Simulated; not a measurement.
# ScB: the cost of one run

Method: DFT PBE, scalar-relativistic, plane waves, PAW.

## (1) Starting point

The structure is trigonal, space group P3_221 (No. 154). Conventional cell: a = 3.415 Å, b = 3.415 Å, c = 7.823 Å, α = 90.00°, β = 90.00°, γ = 120.00°. Around Sc (site symmetry 2) lie 2 B at 1.95 Å. B (site symmetry 2) has 2 Sc at 1.95 Å as nearest neighbours.

As a file:

```cif
data_structure
_symmetry_space_group_name_H-M 'P 1'
_symmetry_Int_Tables_number 1
_cell_length_a 3.4147
_cell_length_b 3.4147
_cell_length_c 7.8228
_cell_angle_alpha 90.000
_cell_angle_beta 90.000
_cell_angle_gamma 120.000
_cell_volume 78.99
loop_
_atom_site_label
_atom_site_type_symbol
_atom_site_fract_x
_atom_site_fract_y
_atom_site_fract_z
_atom_site_occupancy
Sc1 Sc 0.71980 0.00000 0.66667 1
Sc2 Sc 0.00000 0.71980 0.33333 1
Sc3 Sc 0.28020 0.28020 0.00000 1
B1 B 0.48890 0.00000 0.16667 1
B2 B 0.00000 0.48890 0.83333 1
B3 B 0.51110 0.51110 0.50000 1
```

This is candidate A: cinnabar type (P3_221, No. 154).

(A quick probe on a coarse mesh, which set the mesh and smearing, is not shown.)

## (3) Rough relaxation on the coarse mesh (candidate A)

Input file input.yaml:

```yaml
crystal:
  lattice:
    - [3.4146619675, 0.0, 0.0]
    - [-1.7073309838, 2.9571840093, 0.0]
    - [0.0, 0.0, 7.8228260842]
  atoms:
    - { symbol: Sc, position: [0.7198, 0.0, 0.6666666667] }
    - { symbol: Sc, position: [0.0, 0.7198, 0.3333333333] }
    - { symbol: Sc, position: [0.2802, 0.2802, 0.0] }
    - { symbol: B, position: [0.4889, 0.0, 0.1666666667] }
    - { symbol: B, position: [0.0, 0.4889, 0.8333333333] }
    - { symbol: B, position: [0.5111, 0.5111, 0.5] }
basis:
  ecutwfc: 420
kpoints:
  mp_grid: { grid: [6, 6, 2] }
hamiltonian:
  xc: pbe
scf:
  occupations: { method: gaussian, width: 0.1 }
  lower_state_search: "off"
output:
  forces: true
  stress: true
  eigenvalues: true
relax:
  adjacent_minimum: "off"
  f_tol: 0.04
  max_steps: 70
  cell: { stress_tol: 0.4 }
```

On the command line:

```bash
> dft run input.yaml --threads 1 --pin off --max-ram 2560MiB --backend cpu --events-out ev --progress --plain --runs-dir out
```

**Question.** How long does this run take on 1 thread of Arm Neoverse V1, shared host, and how much memory does it need?

About 47 s, with a peak of 0.32 GiB.
